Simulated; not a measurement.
# LaSnRh, relaxed

Aim: in LaSnRh, a structure type of another compound, with these elements put in, relax cell and atoms, then read levels, charges and fields where it ends.

Program: an electronic-structure code. Level of theory: DFT, r2SCAN, no spin polarisation, plane waves, PAW. These are calculated values, not measurements.

### Step 1. The cell

It takes space group P-62m (No. 189, hexagonal). The conventional cell has a = 7.742 Å, b = 7.742 Å, c = 3.825 Å, α = 90.00°, β = 90.00°, γ = 120.00°. Sn (site symmetry m2m) is surrounded by 4 Rh at 2.80 to 2.89 Å and 6 La at 3.21 to 3.34 Å. Rh (site symmetry -6) is surrounded by 3 Sn at 2.89 Å and 6 La at 3.04 Å. La (site symmetry m2m) is surrounded by 5 Rh at 3.04 to 3.12 Å and 6 Sn at 3.21 to 3.34 Å. Rh (site symmetry -62m) has 6 Sn at 2.80 Å and 3 La at 3.12 Å as nearest neighbours.

Symmetry-reduced, conventional setting; the input below types the cell that was run:

```cif
data_structure
_symmetry_space_group_name_H-M 'P-62m'
_symmetry_Int_Tables_number 189
_cell_length_a 7.7421
_cell_length_b 7.7421
_cell_length_c 3.8249
_cell_angle_alpha 90.000
_cell_angle_beta 90.000
_cell_angle_gamma 120.000
_cell_volume 198.55
loop_
_atom_site_label
_atom_site_type_symbol
_atom_site_symmetry_multiplicity
_atom_site_Wyckoff_symbol
_atom_site_fract_x
_atom_site_fract_y
_atom_site_fract_z
_atom_site_occupancy
Sn1 Sn 3 g 0.26420 0.00000 0.50000 1
Rh1 Rh 2 d 0.66667 0.33333 0.50000 1
La1 La 3 f 0.59722 0.00000 0.00000 1
Rh2 Rh 1 a 0.00000 0.00000 0.00000 1
```

It starts from an earlier solution of the starting cell (checkpoint.read).

### Step 2. Relaxing

File input.yaml:

```yaml
crystal:
  lattice:
    - [7.742069, 0.0, 0.0]
    - [-3.871034, 6.704829, 0.0]
    - [0.0, 0.0, 3.824888]
  atoms:
    - { symbol: Sn, position: [0.2642, 0.0, 0.5] }
    - { symbol: Sn, position: [0.7358, 0.7358, 0.5] }
    - { symbol: Sn, position: [0.0, 0.2642, 0.5] }
    - { symbol: Rh, position: [0.6667, 0.3333, 0.5] }
    - { symbol: Rh, position: [0.3333, 0.6667, 0.5] }
    - { symbol: La, position: [0.59722, 0.0, 0.0] }
    - { symbol: La, position: [0.40278, 0.40278, 0.0] }
    - { symbol: La, position: [0.0, 0.59722, 0.0] }
    - { symbol: Rh, position: [0.0, 0.0, 0.0] }
  symmetry: { tolerance: 0.0003 }
kpoints:
  mp_grid: { grid: [5, 5, 9], shift: [0, 0, 0] }
magnetization:
  spin_polarized: false
scf:
  occupations: { method: fermi_dirac }
  lower_state_search: "off"
hamiltonian:
  pseudopotentials: { kind: paw }
  xc: r2scan
basis:
  ecutwfc: 500
  fft_grid_basis: typed
relax:
  max_steps: 40
  cell: { p_target: 0.0 }
  f_tol: 0.03
output:
  forces: true
  stress: true
  eigenvalues: true
  bader: true
  populations: true
  elf: true
  write_potential: true
  volumetric_format: npy
  dos:
    e_range: [-12, 8]
    de: 0.05
    projected: { site_lists: { La: [La], Rh: [Rh], Sn: [Sn] } }
  write_density: true
checkpoint:
  read: saved_state
```

Launch:

```
$ dft run input.yaml --threads 2 --pin off --max-ram 3584MiB --backend cpu --events-out ev --progress --plain --runs-dir out
```

Before running it: what results should come out? Wanted: moves; energy gained; largest move; cell; volume; pressure at the end; character; Bader charges.

As calculated:

| quantity | value |
| --- | --- |
| moves | 5 |
| energy gained | 65.8 meV/atom |
| largest move | 0.15 Å (Sn) |
| space group (0.01 Å), before / after | P-62m / P-62m |
| cell | a = 7.523 Å, b = 7.523 Å, c = 4.232 Å, α = 90.00°, β = 90.00°, γ = 120.00° |
| volume | 23.05 Å³/atom (+4.5 %) |
| pressure at the end | 0.00 GPa |
| formation energy (elements from separate runs) | -0.94 eV/atom |
| character | metal |
| density of states, mean within 0.25 eV of the Fermi level | 5.7 per eV per cell |
| Bader charges | Sn -0.20, Rh -1.27 to -1.08, La +1.41 e |

**Reading.** The volume grew by 4.5 %, and the largest move of an atom is 0.15 Å apart from the change of the cell; the energy fell by 65.8 meV per atom. The shape changed more than that tells: the edges moved by -3, -3, +11 %. The run held to 12 symmetry operations, so a lower structure without them is not ruled out. It is a metal; within 0.25 eV of the Fermi level the density of states averages 5.7 per eV per cell, mostly La d (34 %), Sn p (27 %) and Rh d (24 %). Set against separate runs on the elements (alpha-Sn (diamond), Rh fcc, La dhcp), it forms at -0.94 eV per atom, a bound cell by that test. La loses most charge (+1.41 e on average) and Rh gains most (-1.21 e).

Timing: the run behind this (9 atoms in its input) took 7.9 min on 2 threads of Arm Neoverse V2. The host was shared, and the program was a development build.
